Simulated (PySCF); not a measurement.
**SiOF₂: singlet, from a trigonal planar start**

The task is one start of a wider search on SiOF₂: the singlet, built as trigonal planar. It is relaxed, tested by its Hessian and followed downhill if it is a saddle.

Computed with PySCF 2.14.0. Level: PBE0, basis Si def2-TZVP, O def2-TZVP, F def2-TZVP, no relativity, density fitting.

**1. The starting structure**

4 atoms, charge 0, spin multiplicity 1.

Bond lengths: Si1–O2 1.640 Å, Si1–F3 1.800 Å, Si1–F4 1.800 Å. Angles: O2–Si1–F3 120.0°, O2–Si1–F4 120.0°, F3–Si1–F4 120.0°.

Z-matrix (Å, degrees; charge 0 multiplicity 1):
```
Si
O  1 1.6400
F  1 1.8000 2 120.00
F  1 1.8000 2 120.00 3 180.00
```

**2. Trigonal planar start, singlet: relaxation**

One driver script runs all steps and calls PySCF; scf.py shows how it sets up the SCF of each step. The optimiser is the driver's own. Before each start the driver seeks the lowest SCF state from one or more starting densities and follows internal instabilities, so scf.py alone need not reach the same state.

The program finds C2v symmetry in the start, which this walk keeps.

Input file scf.py:

```python
from pyscf import gto, scf, dft
mol = gto.M(atom='''
Si    -0.048580    -0.084148    -0.000000
O     -0.868553    -1.504464    -0.000000
F      1.751400    -0.084115     0.000000
F     -0.948619     1.474652     0.000000''',
    basis={'Si': 'def2-TZVP', 'O': 'def2-TZVP', 'F': 'def2-TZVP'},
    charge=0, spin=0)
mf = dft.RKS(mol, xc='PBE0')
mf.grids.atom_grid = (50, 194)
aux = {'Si': 'def2-universal-JKFIT', 'O': 'def2-universal-JKFIT', 'F': 'def2-universal-JKFIT'}
mf = mf.density_fit(auxbasis=aux)
mf.kernel()
```

Further steps of the session: Vibrations and properties at this point.

Q: Predict the outcome of this session. Wanted: minimum; geometry; wavenumbers; dipole moment; highest occupied, lowest empty level; polar-tensor charge of Si1; zero-point energy; atomisation energy.

As calculated:

```
                                 quantity                                                               value
                                  minimum                                                        singlet, C2v
                                 geometry  Si–F 1.564 Å (×2), Si–O 1.501 Å; F–Si–F 104.7°, F–Si–O 127.7° (×2)
                       wavenumbers (cm⁻¹)        322 (b2), 349 (a1), 366 (b1), 839 (a1), 1004 (b2), 1347 (a1)
                            dipole moment                                                              2.36 D
     highest occupied, lowest empty level                                                     -9.38, -2.04 eV
               polar-tensor charge of Si1                                                             +1.77 e
                        zero-point energy                                                         25.3 kJ/mol
                      entropy at 298.15 K                                                     277.4 J/(mol K)
atomisation energy (no zero-point energy)                                                         1713 kJ/mol
```

What this shows: The molecule stays C2v, as typed, and the end point is a minimum. The strongest infrared band lies at 1004 cm⁻¹ (b2, stretch). Other starts or spin states, not run here, may lie lower.

Time and hardware: of two of the runs behind this (PySCF; inputs of 4 atoms), the shorter needed 6.6 s of wall time and the longer 16 s, on 4 threads (processor not recorded).
